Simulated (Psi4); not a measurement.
# CH5BN2 (SMILES NC1BN1) at M06-L/cc-pVDZ

What is the vertical singlet–triplet gap of CH5BN2 at M06-L/cc-pVDZ? Input form: a Python script.

The calculation is run with Psi4 1.11.

1 further run of the same task is left out (it didn't finish).

## Step 1: The structure to begin with

CH5BN2 has 9 atoms, charge 0, and is taken as a singlet. SMILES: `NC1BN1`. The shape is that of a PBE0-D4/def2-TZVP optimisation. This is one conformer, not always the lowest.

Bond lengths: N1–C2 1.431 Å, C2–B3 1.561 Å, C2–N4 1.467 Å, B3–N4 1.341 Å, N1–H5 1.010 Å, N1–H6 1.010 Å, C2–H7 1.092 Å, B3–H8 1.184 Å, N4–H9 1.004 Å. Some angles: N1–C2–B3 121.1°, N1–C2–N4 117.3°, B3–C2–N4 52.5°, C2–B3–N4 60.2°, C2–N4–B3 67.4°, N1–C2–H7 115.1°, B3–C2–H7 121.0°, N4–C2–H7 113.6°, C2–N1–H5 112.4°, C2–N1–H6 112.7°.

## Step 2: A single-point energy at M06-L/cc-pVDZ

The input, calc.py:

```python
import psi4

psi4.set_memory('1600 MB')
psi4.set_num_threads(1)
psi4.set_output_file('ch5bn2.out', False)

m = psi4.geometry("""
0 1
N
C 1 1.431465
B 2 1.560899 1 121.14361
N 3 1.341366 2 60.15119 1 102.25478
H 1 1.009819 2 112.44766 4 121.88666
H 1 1.010229 5 108.53045 2 -125.36534
H 2 1.091739 1 115.08833 5 -100.3457
H 3 1.184465 4 144.91064 2 176.40044
H 4 1.003753 3 156.37523 8 11.59516
symmetry c1
no_reorient
no_com
""")

psi4.set_options({
    'puream': True,
    'e_convergence': 1e-09,
    'd_convergence': 1e-08,
    'scf_type': 'pk',
    'dft_radial_points': 99,
    'dft_spherical_points': 590,
})

energy_value, wavefunction = psi4.energy('m06-l/cc-pVDZ', return_wfn=True)
psi4.oeprop(wavefunction, 'MULLIKEN_CHARGES', 'LOWDIN_CHARGES', 'DIPOLE')
print(f'total energy {energy_value:.8f} hartree = {energy_value * 27.211386:.5f} eV')
```

Run with:

```
$ python calc.py
```

ch5bn2.out:

```text
[...]
  Running in c1 symmetry.
[...]
  Nuclear repulsion =  109.448329653300206
[...]
  Multiplicity = 1
[...]
  Nalpha       = 15
  Nbeta        = 15
[...]
    Number of basis functions: 81
[...]
   @RKS iter   1:  -175.03716528325887   -5.19072e-02   1.08440e-02 DIIS/ADIIS
[...]
   @RKS iter  12:  -175.42353125834833   -8.52651e-12   9.91050e-09 DIIS
[...]
    Orbital Energies [Eh]
    ---------------------
    Doubly Occupied:
       1A    -14.179786     2A    -14.153111     3A    -10.089360
       4A     -6.638384     5A     -0.896469     6A     -0.815608
       7A     -0.598245     8A     -0.502924     9A     -0.442462
      10A     -0.414065    11A     -0.396038    12A     -0.320447
      13A     -0.255260    14A     -0.235078    15A     -0.196835
[...]
  @RKS Final Energy:  -175.42353125834833
   => Energetics <=
    Nuclear Repulsion Energy =            109.4483296533002061
    One-Electron Energy =                -452.9883282213352231
    Two-Electron Energy =                 193.3695663283954218
    DFT Exchange-Correlation Energy =     -25.2530990187087525
    Empirical Dispersion Energy =           0.0000000000000000
    VV10 Nonlocal Energy =                  0.0000000000000000
    Total Energy =                       -175.4235312583483335
[...]
 Multipole Moments:
 ------------------------------------------------------------------------------------
     Multipole            Electronic (a.u.)      Nuclear  (a.u.)        Total (a.u.)
 ------------------------------------------------------------------------------------
 L = 1.  Multiply by 2.5417464519 to convert [e a0] to [Debye]
 Dipole X            :          0.6458706           -0.5549484            0.0909222
 Dipole Y            :         -1.2034818            1.6361283            0.4326465
 Dipole Z            :          1.6133646           -1.7305423           -0.1171777
 Magnitude           :                                                    0.4573625
[...]
  Mulliken Charges: (a.u.)
   Center  Symbol    Alpha    Beta     Spin     Total
       1     N     3.62750  3.62750  0.00000 -0.25501
       2     C     2.97464  2.97464  0.00000  0.05071
       3     B     2.47811  2.47811  0.00000  0.04378
       4     N     3.53555  3.53555  0.00000 -0.07111
       5     H     0.44714  0.44714  0.00000  0.10571
       6     H     0.45553  0.45553  0.00000  0.08893
       7     H     0.49142  0.49142  0.00000  0.01717
       8     H     0.54268  0.54268  0.00000 -0.08536
       9     H     0.44742  0.44742  0.00000  0.10516
   Total alpha = 15.00000, Total beta = 15.00000, Total charge =  0.00000
[...]
```

On the terminal:

```text
total energy -175.42353126 hartree = -4773.51742 eV
```

Run time: 45 s. Hardware: 1 thread of Intel Xeon Platinum 8375C at 2.90GHz (Ice Lake), shared host; peak memory 1 GiB.

## Step 3: The triplet, same level

The input, job.py:

```python
import psi4

psi4.set_memory('1600 MB')
psi4.set_num_threads(1)
psi4.set_output_file('ch5bn2.out', False)

m = psi4.geometry("""
0 3
N      0.142900     1.194400    -0.640600
C     -0.364200    -0.077200    -0.222300
B      0.591200    -1.194100     0.303200
N     -0.130500    -0.469900     1.171500
H      0.784000     1.117400    -1.417000
H     -0.589900     1.842600    -0.892400
H     -1.366400    -0.317200    -0.582700
H      1.414200    -2.039000     0.194700
H     -0.392800    -0.103200     2.068300
units angstrom
symmetry c1
no_reorient
no_com
""")

psi4.set_options({
    'basis': 'cc-pVDZ',
    'reference': 'uks',
    'puream': True,
    'e_convergence': 1e-09,
    'd_convergence': 1e-08,
    'scf_type': 'pk',
    'dft_radial_points': 99,
    'dft_spherical_points': 590,
    'maxiter': 100,
})

energy_value = psi4.energy("m06-l")
print(f'total energy {energy_value:.8f} hartree = {energy_value * 27.211386:.5f} eV')
```

Run with:

```
$ python job.py
```

ch5bn2.out:

```text
[...]
  Running in c1 symmetry.
[...]
  Nuclear repulsion =  109.448343715886125
[...]
  Multiplicity = 3
[...]
  Nalpha       = 16
  Nbeta        = 14
[...]
    Number of basis functions: 81
[...]
   @UKS iter   1:  -174.75256502705253    2.32694e-01   1.07183e-02 DIIS/ADIIS
[...]
   @UKS iter  20:  -175.22219551737993   -1.81899e-12   3.26487e-09 DIIS
[...]
   @S^2 Observed:                2.009841668E+00
[...]
    Orbital Energies [Eh]
    ---------------------
    Alpha Occupied:
       1A    -14.213743     2A    -14.212140     3A    -10.137112
       4A     -6.599001     5A     -0.943032     6A     -0.865589
       7A     -0.638166     8A     -0.543503     9A     -0.487119
      10A     -0.461425    11A     -0.406651    12A     -0.327013
      13A     -0.300470    14A     -0.273857    15A     -0.247816
      16A     -0.032830
    Alpha Virtual:
      17A      0.053593    18A      0.067953    19A      0.090971
      20A      0.108051    21A      0.147448    22A      0.169252
      23A      0.183341    24A      0.220944    25A      0.329355
[...]
  @UKS Final Energy:  -175.22219551737993
   => Energetics <=
    Nuclear Repulsion Energy =            109.4483437158861250
    One-Electron Energy =                -452.0640044226025793
    Two-Electron Energy =                 192.5962928974664976
    DFT Exchange-Correlation Energy =     -25.2028277081299983
    Empirical Dispersion Energy =           0.0000000000000000
    VV10 Nonlocal Energy =                  0.0000000000000000
    Total Energy =                       -175.2221955173799302
[...]
 Multipole Moments:
 ------------------------------------------------------------------------------------
     Multipole            Electronic (a.u.)      Nuclear  (a.u.)        Total (a.u.)
 ------------------------------------------------------------------------------------
 L = 1.  Multiply by 2.5417464519 to convert [e a0] to [Debye]
 Dipole X            :         -2.2694603            1.3354695           -0.9339908
 Dipole Y            :          2.9050079           -1.6281880            1.2768199
 Dipole Z            :         -6.3020375            6.1782706           -0.1237669
 Magnitude           :                                                    1.5867974
[...]
```

On the terminal:

```text
total energy -175.22219552 hartree = -4768.03880 eV
```

Wall time 100 s (1 thread of Intel Xeon Platinum 8375C at 2.90GHz (Ice Lake), shared host); peak memory 1 GiB.

## Step 4: Results

Level: M06-L/cc-pVDZ.

| quantity | value |
| --- | --- |
| singlet: total energy | -175.42353 Eh |
| singlet: dipole moment | 1.16 D |
| singlet: HOMO energy | -5.36 eV |
| singlet: LUMO energy | 0.12 eV |
| singlet: HOMO–LUMO gap | 5.47 eV |
| triplet: total energy | -175.22220 Eh |
| triplet: dipole moment | 4.03 D |
| triplet: HOMO energy (highest over α and β) | -0.89 eV |
| triplet: ⟨S²⟩ | 2.010 |
| vertical energy of the triplet above the singlet | 5.479 eV |

At this shape the triplet lies 5.48 eV (529 kJ/mol) above the singlet. Mulliken charges (singlet) run from -0.26 on N1 to +0.11 on H5; they depend strongly on the basis.
